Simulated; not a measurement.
# Pt: a trial structure relaxed

Aim: relax a trial structure of Pt and see where it ends.

Program: an electronic-structure code. Level of theory: DFT PBE, scalar-relativistic, plane waves, PAW. These are calculated values, not measurements.

**1. The system as given**

Symmetry: Pmmm, No. 47, orthorhombic system. Conventional cell: a = 2.362 Å, b = 3.116 Å, c = 3.217 Å, α = 90.00°, β = 90.00°, γ = 90.00°. Pt (site symmetry mmm) is surrounded by 2 Pt at 2.36 Å.

Coordinates:

```
CELL_PARAMETERS angstrom
2.36231 0.00000 0.00000
0.00000 3.11636 0.00000
0.00000 0.00000 3.21654
ATOMIC_POSITIONS crystal
Pt 0.50000 0.50000 0.00000
```

A structure generator made this guess: random cell by space group and Wyckoff sites (Pmmm, No. 47). Lengths come from tabulated atomic sizes and are only a guess.

**2. A first look at the guess**

The input, input.yaml:

```yaml
crystal:
  lattice:
    - [2.36230673, 0.0, 0.0]
    - [0.0, 3.11636267, 0.0]
    - [0.0, 0.0, 3.21653723]
  atoms:
    - { symbol: Pt, position: [0.5, 0.5, 0.0] }
basis:
  ecutwfc: 420
kpoints:
  mp_grid: { grid: [8, 6, 6] }
hamiltonian:
  xc: pbe
scf:
  occupations: { method: gaussian, width: 0.1 }
  lower_state_search: "off"
output:
  forces: true
  stress: true
  eigenvalues: true
```

Command:

```bash
$ dft run input.yaml --threads 1 --pin off --max-ram 2560MiB --backend cpu --events-out ev --progress --plain --runs-dir out
```

What it wrote, cut to the lines that bear on the results:

```text
Warning: RAYON_NUM_THREADS=1 ignored (pool sized by the plan → 1); use --threads N
[...]
Pseudopotentials: kind: paw
Pseudopotential: Pt, paw, valence charge 18, recommended cutoff 420 eV (normal), Pt.paw
Functional definition: PBE
[...]
Crystal: 1 atoms, lattice volume = 23.680 Å³
Basis set: ecut = 420 eV, 471 PW (Γ), exchange–correlation on 32×48×48 points (8 copies of the dense FFT grid, shifted against one another)
Bands: 13, of which v1, the nominal top of the filled ones, is band 9 counted from 1 (8 counted from 0)
Symmetry: 8 space group operations
Space group: Pmmm (ITA 47), of the structure as read, at distance tolerance 2.9e-5 Å
k-points: 80 of 288
[...]
SCF converged after 6 iterations
Free energy (F): -12521.528478 eV
[...]
E sigma→0 (E₀):  -12521.526735 eV
Entropy (-TS):   -0.003484 eV (-3.484 meV/atom)
Fermi energy:    12.595428 eV
[...]
--- Forces (eV/Å), atoms counted from 1 ---
  atom   1  Pt    -0.00000000     0.00000000     0.00000000
[...]
--- Stress (GPa, compression-positive) ---
       23.110383       0.000000       0.000000
        0.000000     -18.656791       0.000000
        0.000000       0.000000     -18.417750
  P = ⅓ Tr σ = -4.6547 GPa (-46.547 kbar)
--- Band table (eV; the first three rows and the last of 80) ---
  k-point 0: bands = ["-85.3690", "-39.4402", "-39.3399", "-39.3226", "4.9423", "7.3212", "8.9158", "11.4953", "13.1840", "13.2203", "22.2194", "23.1696", "27.8754"]
[...]
```

It took 1.3 s on 1 thread of Intel Xeon at 2.70GHz, shared host; peak memory 0.3 GiB.

Read-out: pressure -4.7 GPa, largest force 0.00 eV/Å, gap on this mesh none (metal). A guess like this is first relaxed loosely on the coarse mesh.

**3. A loose first relaxation**

input.yaml, as its differences from that of step 2:

```diff
@@ -20 +20,6 @@
   eigenvalues: true
+relax:
+  adjacent_minimum: "off"
+  f_tol: 0.04
+  max_steps: 70
+  cell: { stress_tol: 0.4 }
```

Command:

```bash
$ dft run input.yaml --threads 1 --pin off --max-ram 2560MiB --backend cpu --events-out ev --progress --plain --runs-dir out
```

What it wrote:

```text
Warning: RAYON_NUM_THREADS=1 ignored (pool sized by the plan → 1); use --threads N
Engine: dft, x86_64-unknown-linux-gnu
Pseudopotentials: kind: paw
Pseudopotential: Pt, paw, valence charge 18, recommended cutoff 420 eV (normal), Pt.paw
Functional definition: PBE
  parameter kappa = 0.804
  parameter beta = 0.06672455060314922
  exchange = pbe_x(kappa = kappa, mu = beta*pi^2/3)
  correlation = pbe_c(beta = beta)
Crystal: 1 atoms, lattice volume = 23.680 Å³
Basis set: ecut = 420 eV, 471 PW (Γ), exchange–correlation on 32×48×48 points (8 copies of the dense FFT grid, shifted against one another)
Bands: 13, of which v1, the nominal top of the filled ones, is band 9 counted from 1 (8 counted from 0)
Symmetry: 8 space group operations
Space group: Pmmm (ITA 47), of the structure as read, at distance tolerance 2.9e-5 Å
k-points: 80 of 288
Non-local potential: Pt, projectors of the file, l = 0: 3, l = 1: 2, l = 2: 2, l = 3: 1
PAW form: soft (Blöchl's): semilocal exchange-correlation on the pseudo side does not see the compensation charge
PAW one-centre angular grid: Pt, 590 points (default); XC on 64 Gauss nodes
Initial density: superposition of atomic densities (neutral atoms: chi_scale 0, normalization atom), corrected by the library's trained network
Initial wavefunctions: pseudopotential atomic-orbital guess
Functional: x = pbe(κ = 0.804, μ = 0.2195149727645171), c = pbe(β = 0.06672455060314922)
SCF iter   1: F=—  HF=-12521.532398 eV  |F-HF|=—  |Δ(HF+E_count)|=         —  Δρ=1.17e-2  dr2=1.49e-2  ethr=1.77e-3  ⟨swp⟩=4.8  Hψ=5480  notcnv=0
preconditioner: auto → LDOS  [metal: Δε(μ)=0.052 eV  Ē_g=11.023 eV  σ=0.100 eV  W_gap=0.28  n_scr=4 (ndim 8)  ℏωp=24.1 eV  f_vac=0.027  D(μ)=0.62/eV (n_scr^D=4)  β→1.0]
SCF iter   2: F=—  HF=-12521.530053 eV  |F-HF|=—  |Δ(HF+E_count)|=   2.35e-3  Δρ=5.08e-3  dr2=3.75e-3  ethr=8.29e-5  ⟨swp⟩=2.0  Hψ=2485  notcnv=0  defer=8
SCF iter   3: F=—  HF=-12521.528476 eV  |F-HF|=—  |Δ(HF+E_count)|=   1.58e-3  Δρ=4.84e-4  dr2=2.35e-5  ethr=2.08e-5  ⟨swp⟩=2.6  Hψ=1745  notcnv=0  defer=8
SCF iter   4: F=—  HF=-12521.528480 eV  |F-HF|=—  |Δ(HF+E_count)|=   4.30e-6  Δρ=2.11e-4  dr2=1.09e-5  ethr=1.30e-7  ⟨swp⟩=2.0  Hψ=1644  notcnv=0  defer=8
iter 5 did not close the SCF: its close was put off for the readings that it lacked (scf_convergence_deferred on its scf_iter line)
SCF iter   5: F=-12521.528478 eV  HF=-12521.528477 eV  |F-HF|=8.49e-8  |Δ(HF+E_count)|=   2.83e-6  Δρ=3.07e-5  dr2=8.61e-8  ethr=6.04e-8  ⟨swp⟩=2.3  Hψ=1479  notcnv=0  defer=8
SCF iter   6: F=-12521.528478 eV  HF=-12521.528478 eV  |F-HF|=5.75e-9  |Δ(HF+E_count)|=   9.94e-8  Δρ=8.14e-6  dr2=1.03e-8  ethr=4.78e-10  ⟨swp⟩=3.2  Hψ=4060  notcnv=0
SCF 1 converged in 6 iterations: F = -12521.528478 eV  dr2 = 1.03e-8
relax step   1: F+E_penalty+E_count = -12521.52847757 eV  Δ(F+E_penalty+E_count) = +0.000e0 eV  max|allowed force component| = 0.000e0 eV/Å  Δτ_max = 0.0000 Å  P = -4.655 GPa  Ω = 23.680 Å³  (6 SCF iters, dr2 threshold 1.00e-7 eV, accepted)
Crystal: 1 atoms, lattice volume = 22.072 Å³
Basis set: ecut = 420 eV, 419 PW (Γ), exchange–correlation on 32×48×48 points (8 copies of the dense FFT grid, shifted against one another)
Initial density: handed on by an earlier stage of this run
Initial wavefunctions: those handed on with the density
iter 1 solved again at ethr=1.17e-4 eV; its pass at ethr=3.10e-3 eV (dr2=2.11e-2 eV) is discarded
SCF iter   1: F=—  HF=-12521.879858 eV  |F-HF|=—  |Δ(HF+E_count)|=         —  Δρ=1.13e-2  dr2=2.05e-2  ethr=1.17e-4  ⟨swp⟩=1.0  Hψ=7711  notcnv=0
preconditioner: auto → none  [metal: Δε(μ)=0.008 eV  Ē_g=11.340 eV  σ=0.100 eV  W_gap=0.04  n_scr=6 (ndim 8)  ℏωp=25.0 eV  f_vac=0.010  D(μ)=1.64/eV (n_scr^D=18)]
SCF iter   2: F=—  HF=-12521.875693 eV  |F-HF|=—  |Δ(HF+E_count)|=   4.17e-3  Δρ=5.55e-3  dr2=3.43e-3  ethr=1.14e-4  ⟨swp⟩=2.1  Hψ=1665  notcnv=0
SCF iter   3: F=—  HF=-12521.874899 eV  |F-HF|=—  |Δ(HF+E_count)|=   7.94e-4  Δρ=2.36e-3  dr2=3.80e-4  ethr=1.90e-5  ⟨swp⟩=2.4  Hψ=1533  notcnv=0
SCF iter   4: F=—  HF=-12521.874896 eV  |F-HF|=—  |Δ(HF+E_count)|=   2.94e-6  Δρ=6.62e-4  dr2=2.30e-5  ethr=2.11e-6  ⟨swp⟩=1.0  Hψ=1042  notcnv=0
SCF iter   5: F=—  HF=-12521.874917 eV  |F-HF|=—  |Δ(HF+E_count)|=   2.17e-5  Δρ=9.29e-5  dr2=4.87e-7  ethr=1.28e-7  ⟨swp⟩=2.0  Hψ=1574  notcnv=0
SCF iter   6: F=-12521.874918 eV  HF=-12521.874918 eV  |F-HF|=2.15e-10  |Δ(HF+E_count)|=   3.37e-7  Δρ=2.11e-5  dr2=4.43e-8  ethr=5.56e-10  ⟨swp⟩=5.0  Hψ=4864  notcnv=0
SCF 2 converged in 6 iterations: F = -12521.874918 eV  dr2 = 4.43e-8
relax step   2: F+E_penalty+E_count = -12521.87491767 eV  Δ(F+E_penalty+E_count) = -3.464e-1 eV  max|allowed force component| = 0.000e0 eV/Å  Δτ_max = 0.0000 Å  P = -9.122 GPa  Ω = 22.072 Å³  energy of the carried Pulay correction = +2.553e-4 eV  (6 SCF iters, dr2 threshold 1.00e-7 eV, accepted)
Crystal: 1 atoms, lattice volume = 20.195 Å³
Basis set: ecut = 420 eV, 405 PW (Γ), exchange–correlation on 32×48×48 points (8 copies of the dense FFT grid, shifted against one another)
iter 1 solved again at ethr=9.64e-5 eV; its pass at ethr=3.10e-3 eV (dr2=1.74e-2 eV) is discarded
SCF iter   1: F=—  HF=-12522.165967 eV  |F-HF|=—  |Δ(HF+E_count)|=         —  Δρ=1.06e-2  dr2=1.70e-2  ethr=9.64e-5  ⟨swp⟩=1.1  Hψ=7644  notcnv=0
preconditioner: auto → none  [metal: Δε(μ)=0.020 eV  Ē_g=12.006 eV  σ=0.100 eV  W_gap=0.11  n_scr=6 (ndim 8)  ℏωp=26.1 eV  f_vac=0.000  D(μ)=2.71/eV (n_scr^D=34)]
SCF iter   2: F=—  HF=-12522.162344 eV  |F-HF|=—  |Δ(HF+E_count)|=   3.62e-3  Δρ=4.65e-3  dr2=2.21e-3  ethr=9.43e-5  ⟨swp⟩=2.0  Hψ=1569  notcnv=0
SCF iter   3: F=—  HF=-12522.161853 eV  |F-HF|=—  |Δ(HF+E_count)|=   4.91e-4  Δρ=1.73e-3  dr2=2.41e-4  ethr=1.23e-5  ⟨swp⟩=2.5  Hψ=1602  notcnv=0
SCF iter   4: F=—  HF=-12522.161871 eV  |F-HF|=—  |Δ(HF+E_count)|=   1.80e-5  Δρ=7.09e-4  dr2=2.82e-5  ethr=1.34e-6  ⟨swp⟩=1.3  Hψ=1141  notcnv=0
SCF iter   5: F=—  HF=-12522.161898 eV  |F-HF|=—  |Δ(HF+E_count)|=   2.73e-5  Δρ=1.25e-4  dr2=8.93e-7  ethr=1.57e-7  ⟨swp⟩=1.9  Hψ=1543  notcnv=0
SCF iter   6: F=-12522.161899 eV  HF=-12522.161899 eV  |F-HF|=6.15e-8  |Δ(HF+E_count)|=   5.42e-7  Δρ=3.82e-5  dr2=8.25e-8  ethr=5.56e-10  ⟨swp⟩=5.0  Hψ=4929  notcnv=0
SCF 3 converged in 6 iterations: F = -12522.161899 eV  dr2 = 8.25e-8
relax step   3: F+E_penalty+E_count = -12522.16189866 eV  Δ(F+E_penalty+E_count) = -2.870e-1 eV  max|allowed force component| = 0.000e0 eV/Å  Δτ_max = 0.0000 Å  P = -6.810 GPa  Ω = 20.195 Å³  energy of the carried Pulay correction = +7.405e-4 eV  (6 SCF iters, dr2 threshold 1.00e-7 eV, accepted)
Crystal: 1 atoms, lattice volume = 18.879 Å³
Basis set: ecut = 420 eV, 377 PW (Γ), exchange–correlation on 32×48×48 points (8 copies of the dense FFT grid, shifted against one another)
iter 1 solved again at ethr=9.01e-5 eV; its pass at ethr=3.10e-3 eV (dr2=1.62e-2 eV) is discarded
SCF iter   1: F=—  HF=-12522.419786 eV  |F-HF|=—  |Δ(HF+E_count)|=         —  Δρ=1.21e-2  dr2=1.57e-2  ethr=9.01e-5  ⟨swp⟩=1.3  Hψ=7646  notcnv=0
preconditioner: auto → none  [metal: Δε(μ)=0.011 eV  Ē_g=12.448 eV  σ=0.100 eV  W_gap=0.06  n_scr=6 (ndim 8)  ℏωp=27.0 eV  f_vac=0.000  D(μ)=2.35/eV (n_scr^D=30)]
SCF iter   2: F=—  HF=-12522.416318 eV  |F-HF|=—  |Δ(HF+E_count)|=   3.47e-3  Δρ=4.06e-3  dr2=1.53e-3  ethr=8.70e-5  ⟨swp⟩=2.1  Hψ=1566  notcnv=0
SCF iter   3: F=—  HF=-12522.416001 eV  |F-HF|=—  |Δ(HF+E_count)|=   3.17e-4  Δρ=1.70e-3  dr2=1.95e-4  ethr=8.52e-6  ⟨swp⟩=2.4  Hψ=1586  notcnv=0
SCF iter   4: F=—  HF=-12522.416022 eV  |F-HF|=—  |Δ(HF+E_count)|=   2.14e-5  Δρ=7.02e-4  dr2=2.53e-5  ethr=1.09e-6  ⟨swp⟩=1.0  Hψ=1043  notcnv=0
SCF iter   5: F=—  HF=-12522.416077 eV  |F-HF|=—  |Δ(HF+E_count)|=   5.41e-5  Δρ=1.20e-4  dr2=6.88e-7  ethr=1.40e-7  ⟨swp⟩=1.9  Hψ=1534  notcnv=0
SCF iter   6: F=-12522.416077 eV  HF=-12522.416077 eV  |F-HF|=2.03e-8  |Δ(HF+E_count)|=   5.18e-7  Δρ=1.62e-5  dr2=3.40e-8  ethr=5.56e-10  ⟨swp⟩=5.1  Hψ=4915  notcnv=0
SCF 4 converged in 6 iterations: F = -12522.416077 eV  dr2 = 3.40e-8
relax step   4: F+E_penalty+E_count = -12522.41607709 eV  Δ(F+E_penalty+E_count) = -2.542e-1 eV  max|allowed force component| = 0.000e0 eV/Å  Δτ_max = 0.0000 Å  P = -4.915 GPa  Ω = 18.879 Å³  energy of the carried Pulay correction = +9.656e-4 eV  (6 SCF iters, dr2 threshold 1.00e-7 eV, accepted)
Crystal: 1 atoms, lattice volume = 17.578 Å³
Basis set: ecut = 420 eV, 341 PW (Γ), exchange–correlation on 32×48×48 points (8 copies of the dense FFT grid, shifted against one another)
iter 1 solved again at ethr=5.85e-5 eV; its pass at ethr=3.10e-3 eV (dr2=1.05e-2 eV) is discarded
SCF iter   1: F=—  HF=-12522.459752 eV  |F-HF|=—  |Δ(HF+E_count)|=         —  Δρ=1.27e-2  dr2=1.01e-2  ethr=5.85e-5  ⟨swp⟩=1.4  Hψ=7640  notcnv=0
preconditioner: auto → none  [metal: Δε(μ)=0.012 eV  Ē_g=13.115 eV  σ=0.100 eV  W_gap=0.07  n_scr=6 (ndim 8)  ℏωp=28.0 eV  f_vac=0.000  D(μ)=2.39/eV (n_scr^D=32)]
SCF iter   2: F=—  HF=-12522.457492 eV  |F-HF|=—  |Δ(HF+E_count)|=   2.26e-3  Δρ=3.65e-3  dr2=7.23e-4  ethr=5.60e-5  ⟨swp⟩=2.6  Hψ=1555  notcnv=0
SCF iter   3: F=—  HF=-12522.457438 eV  |F-HF|=—  |Δ(HF+E_count)|=   5.49e-5  Δρ=1.58e-3  dr2=1.30e-4  ethr=4.02e-6  ⟨swp⟩=2.7  Hψ=1686  notcnv=0
SCF iter   4: F=—  HF=-12522.457448 eV  |F-HF|=—  |Δ(HF+E_count)|=   1.04e-5  Δρ=3.89e-4  dr2=1.24e-5  ethr=7.23e-7  ⟨swp⟩=2.4  Hψ=1453  notcnv=0
SCF iter   5: F=—  HF=-12522.457507 eV  |F-HF|=—  |Δ(HF+E_count)|=   5.86e-5  Δρ=8.61e-5  dr2=2.44e-7  ethr=6.88e-8  ⟨swp⟩=2.5  Hψ=1710  notcnv=0
SCF iter   6: F=-12522.457507 eV  HF=-12522.457507 eV  |F-HF|=1.46e-8  |Δ(HF+E_count)|=   2.57e-7  Δρ=1.49e-5  dr2=2.49e-8  ethr=5.56e-10  ⟨swp⟩=5.0  Hψ=4830  notcnv=0
SCF 5 converged in 6 iterations: F = -12522.457507 eV  dr2 = 2.49e-8
relax step   5: F+E_penalty+E_count = -12522.45750678 eV  Δ(F+E_penalty+E_count) = -4.143e-2 eV  max|allowed force component| = 0.000e0 eV/Å  Δτ_max = 0.0000 Å  P = +6.604 GPa  Ω = 17.578 Å³  energy of the carried Pulay correction = +1.349e-3 eV  (6 SCF iters, dr2 threshold 1.00e-7 eV, accepted)
Crystal: 1 atoms, lattice volume = 18.239 Å³
Basis set: ecut = 420 eV, 365 PW (Γ), exchange–correlation on 32×48×48 points (8 copies of the dense FFT grid, shifted against one another)
iter 1 solved again at ethr=4.53e-6 eV; its pass at ethr=3.10e-3 eV (dr2=8.16e-4 eV) is discarded
SCF iter   1: F=—  HF=-12522.471347 eV  |F-HF|=—  |Δ(HF+E_count)|=         —  Δρ=3.44e-3  dr2=9.37e-4  ethr=4.53e-6  ⟨swp⟩=1.6  Hψ=7556  notcnv=0
preconditioner: auto → none  [metal: Δε(μ)=0.005 eV  Ē_g=12.838 eV  σ=0.100 eV  W_gap=0.03  n_scr=6 (ndim 8)  ℏωp=27.5 eV  f_vac=0.000  D(μ)=2.38/eV (n_scr^D=32)]
SCF iter   2: F=—  HF=-12522.471211 eV  |F-HF|=—  |Δ(HF+E_count)|=   1.36e-4  Δρ=1.44e-3  dr2=1.28e-4  ethr=4.53e-6  ⟨swp⟩=2.5  Hψ=1460  notcnv=0
SCF iter   3: F=—  HF=-12522.471204 eV  |F-HF|=—  |Δ(HF+E_count)|=   6.79e-6  Δρ=5.88e-4  dr2=2.32e-5  ethr=7.10e-7  ⟨swp⟩=2.7  Hψ=1752  notcnv=0
SCF iter   4: F=—  HF=-12522.471284 eV  |F-HF|=—  |Δ(HF+E_count)|=   7.96e-5  Δρ=7.76e-5  dr2=4.40e-7  ethr=1.29e-7  ⟨swp⟩=2.3  Hψ=1402  notcnv=0
SCF iter   5: F=-12522.471284 eV  HF=-12522.471284 eV  |F-HF|=2.69e-8  |Δ(HF+E_count)|=   1.26e-7  Δρ=2.86e-5  dr2=3.66e-8  ethr=5.56e-10  ⟨swp⟩=5.0  Hψ=4890  notcnv=0
SCF 6 converged in 5 iterations: F = -12522.471284 eV  dr2 = 3.66e-8
relax step   6: F+E_penalty+E_count = -12522.47128397 eV  Δ(F+E_penalty+E_count) = -1.378e-2 eV  max|allowed force component| = 0.000e0 eV/Å  Δτ_max = 0.0000 Å  P = -0.972 GPa  Ω = 18.239 Å³  energy of the carried Pulay correction = +1.026e-3 eV  (5 SCF iters, dr2 threshold 1.00e-7 eV, accepted)
Crystal: 1 atoms, lattice volume = 18.149 Å³
iter 1 solved again at ethr=1.03e-7 eV; its pass at ethr=3.10e-3 eV (dr2=1.86e-5 eV) is discarded
SCF iter   1: F=—  HF=-12522.471582 eV  |F-HF|=—  |Δ(HF+E_count)|=         —  Δρ=3.97e-4  dr2=1.54e-5  ethr=1.03e-7  ⟨swp⟩=3.0  Hψ=6988  notcnv=0
preconditioner: auto → none  [metal: Δε(μ)=0.002 eV  Ē_g=12.890 eV  σ=0.100 eV  W_gap=0.01  n_scr=6 (ndim 8)  ℏωp=27.6 eV  f_vac=0.000  D(μ)=2.39/eV (n_scr^D=32)]
SCF iter   2: F=—  HF=-12522.471656 eV  |F-HF|=—  |Δ(HF+E_count)|=   7.40e-5  Δρ=1.80e-4  dr2=2.16e-6  ethr=8.54e-8  ⟨swp⟩=2.1  Hψ=1397  notcnv=0
SCF iter   3: F=—  HF=-12522.471655 eV  |F-HF|=—  |Δ(HF+E_count)|=   2.88e-7  Δρ=7.21e-5  dr2=3.60e-7  ethr=1.20e-8  ⟨swp⟩=2.6  Hψ=1733  notcnv=0
SCF iter   4: F=-12522.471655 eV  HF=-12522.471655 eV  |F-HF|=1.78e-9  |Δ(HF+E_count)|=   1.17e-8  Δρ=7.15e-6  dr2=2.70e-9  ethr=5.56e-10  ⟨swp⟩=4.8  Hψ=4152  notcnv=0
SCF 7 converged in 4 iterations: F = -12522.471655 eV  dr2 = 2.70e-9
relax step   7: F+E_penalty+E_count = -12522.47165545 eV  Δ(F+E_penalty+E_count) = -3.715e-4 eV  max|allowed force component| = 0.000e0 eV/Å  Δτ_max = 0.0000 Å  P = -0.049 GPa  Ω = 18.149 Å³  energy of the carried Pulay correction = +1.066e-3 eV  (4 SCF iters, dr2 threshold 1.00e-7 eV, accepted)
Basis set: ecut = 420 eV, 365 PW (Γ), exchange–correlation on 36×36×36 points (8 copies of the dense FFT grid, shifted against one another)
Initial wavefunctions: pseudopotential atomic-orbital guess (no wavefunctions were taken with the density)
iter 1 solved again at ethr=4.23e-8 eV; its pass at ethr=3.10e-3 eV (dr2=7.62e-6 eV) is discarded
SCF iter   1: F=—  HF=-12522.470699 eV  |F-HF|=—  |Δ(HF+E_count)|=         —  Δρ=6.46e-4  dr2=7.74e-6  ethr=4.23e-8  ⟨swp⟩=2.9  Hψ=8272  notcnv=0
preconditioner: auto → none  [metal: Δε(μ)=0.002 eV  Ē_g=12.905 eV  σ=0.100 eV  W_gap=0.01  n_scr=6 (ndim 8)  ℏωp=27.6 eV  f_vac=0.000  D(μ)=2.39/eV (n_scr^D=32)]
SCF iter   2: F=—  HF=-12522.470691 eV  |F-HF|=—  |Δ(HF+E_count)|=   8.17e-6  Δρ=3.11e-4  dr2=1.63e-6  ethr=4.23e-8  ⟨swp⟩=2.0  Hψ=1743  notcnv=0
SCF iter   3: F=—  HF=-12522.470693 eV  |F-HF|=—  |Δ(HF+E_count)|=   2.74e-6  Δρ=6.51e-5  dr2=3.73e-7  ethr=9.03e-9  ⟨swp⟩=2.1  Hψ=1364  notcnv=0
SCF iter   4: F=—  HF=-12522.470694 eV  |F-HF|=—  |Δ(HF+E_count)|=   1.20e-7  Δρ=1.54e-5  dr2=6.31e-9  ethr=2.07e-9  ⟨swp⟩=2.5  Hψ=1597  notcnv=0
SCF iter   5: F=—  HF=-12522.470694 eV  |F-HF|=—  |Δ(HF+E_count)|=   1.96e-8  Δρ=4.01e-6  dr2=8.94e-10  ethr=3.56e-12  ⟨swp⟩=4.3  Hψ=3458  notcnv=0
SCF iter   6: F=-12522.470694 eV  HF=-12522.470694 eV  |F-HF|=3.64e-12  |Δ(HF+E_count)|=  6.78e-10  Δρ=3.67e-7  dr2=6.98e-12  ethr=3.56e-12  ⟨swp⟩=4.0  Hψ=3165  notcnv=0
SCF 8 converged in 6 iterations: F = -12522.470694 eV  dr2 = 6.98e-12
relax step   8: F+E_penalty+E_count = -12522.47069359 eV  Δ(F+E_penalty+E_count) = +9.619e-4 eV  max|allowed force component| = 0.000e0 eV/Å  Δτ_max = 0.0000 Å  P = -0.047 GPa  Ω = 18.149 Å³  stress off target by 9.28e-2 GPa  SCF on the basis re-selected at this cell (its energy is not comparable with the rows above)  (6 SCF iters)
basis re-selected at this cell: Δ(F+E_penalty+E_count) = +9.619e-4 eV, ΔP = +0.003 GPa vs the last step (what re-selecting the basis moved, of the pressure what is left beyond the Pulay correction that the steps carried, after the strain that the cell walked since its last selection, with what the two solves' SCF thresholds leave and, on support functions, any second-order correction that the steps lacked; it is no measure of the basis error at this ecutwfc). The dense FFT grid was sized anew with the basis: this SCF ran on 18×18×18 points, the steps before it on 16×24×24, so part of this shift can come from that change (see relax.cell in the input reference). This SCF's stress stands 9.28e-2 GPa from its target on what of the cell is left free (relax.cell.stress_tol is 4.00e-1 GPa) and its largest allowed force component is 0.00e0 eV/Å (relax.f_tol is 4.00e-2 eV/Å): within both
SCF converged after 6 iterations
Free energy (F): -12522.470694 eV
Harris-Foulkes:  -12522.470694 eV  (|F-HF|=3.64e-12)
Internal energy: -12522.458763 eV  (E = F + TS)
E sigma→0 (E₀):  -12522.464728 eV
Entropy (-TS):   -0.011930 eV (-11.930 meV/atom)
Fermi energy:    18.089521 eV
--- Per-component energies (eV) ---
  E_band       = -211.592159
  E_kinetic    = 637.155993
  E_local      = -1794.023487  (includes V_loc(G=0)·N_el)
  E_nonlocal   = 200.270687
  E_hartree    = 668.098892
  E_xc         = -261.070306
  E_vxc        = -301.827278  (∫ρ·V_xc dr)
  E_paw        = -9454.350968  (= ΣΔE_a)
  E_vpaw       = -289.366108  (= ΣTr[D̂ρ^β])
  E_aug_tail   = 0.000208  (compensation charges beyond the density's cutoff)
  E_ewald      = -2518.539781
  E_smearing   = -0.011930  (= −TS)
  E_closure    = -0.000000  (closes the sum)
  Σ components = -12522.470694   (vs F -12522.470694, Δ=0.00e0)
--- Forces (eV/Å), atoms counted from 1 ---
  atom   1  Pt     0.00000000     0.00000000    -0.00000000
  max |Σ_I F_I| component: 8.62e-29 eV/Å
--- Stress (GPa, compression-positive) ---
       -0.030410      -0.000000      -0.000000
       -0.000000      -0.016985      -0.000000
       -0.000000      -0.000000      -0.092760
  P = ⅓ Tr σ = -0.0467 GPa (-0.467 kbar)
--- Band table (eV; the first three rows and the last of 80) ---
  k-point 0: bands = ["-79.8414", "-33.9108", "-33.8187", "-33.8186", "9.8621", "12.5423", "12.7099", "18.4756", "18.4770", "18.4963", "33.2308", "33.2408", "33.5713"]
  k-point 1: bands = ["-79.8356", "-33.9283", "-33.9021", "-33.8097", "10.5532", "12.7109", "13.3919", "17.8814", "17.8904", "18.5262", "29.6059", "34.4998", "34.8305"]
  k-point 2: bands = ["-79.8241", "-34.1434", "-33.8846", "-33.7920", "11.8063", "12.9990", "15.6493", "16.8588", "16.8652", "18.6259", "25.0884", "35.8023", "37.1837"]
  k-point 79: bands = ["-79.7701", "-34.2896", "-34.1554", "-34.1543", "13.3839", "13.3867", "13.5563", "20.2343", "20.2582", "28.0700", "28.1999", "28.2373", "28.2375"]
--- Relaxed structure (7 steps of the walk, 7 accepted, 1 SCFs on fresh bases) ---
  F+E_penalty+E_count = -12522.47069359 eV   max|allowed force component| = 0.000e0 eV/Å   (the final SCF, on the basis selected at the relaxed cell)
  cell:  # Å, volume = 18.1486 Å³
    - [2.6144203155035703, 0.0, 0.0]
    - [0.0, 2.6343936309947193, 0.0]
    - [0.0, 0.0, 2.6350336742476212]
  atoms:
    - { symbol: Pt, position: [0.49999999999999994, 0.49999999999999994, 0.0] }
```

Wall time 13 s (1 thread of Intel Xeon at 2.70GHz, shared host); peak memory 0.33 GiB.

The steps of the relaxation:

```
step  E - E(step 1) (eV/cell)  largest force component (eV/Å)  pressure (GPa)  volume (Å³)
   1                   0.0000                          0.0000           -4.65        23.68
   2                  -0.3464                          0.0000           -9.12        22.07
   3                  -0.6334                          0.0000           -6.81        20.20
   4                  -0.8876                          0.0000           -4.91        18.88
   5                  -0.9290                          0.0000            6.60        17.58
   6                  -0.9428                          0.0000           -0.97        18.24
   7                  -0.9432                          0.0000           -0.05        18.15
   8                  -0.9422                          0.0000           -0.05        18.15
```

Step 1 is the start. Step 8 repeats the geometry before it on a plane-wave basis chosen anew for that cell, so its energy need not be comparable with the rows above.

|  | before | after | change |
| --- | --- | --- | --- |
| a (Å) | 2.362 | 2.614 | +10.7 % |
| b (Å) | 3.116 | 2.634 | -15.5 % |
| c (Å) | 3.217 | 2.635 | -18.1 % |
| volume (Å³/atom) | 23.68 | 18.15 | -23.4 % |
| shortest distance (Å) | 2.362 | 2.614 | +10.7 % |
| space group (0.01 Å) | Pmmm | P4/mmm | changed |

[end of part 1 of 2]
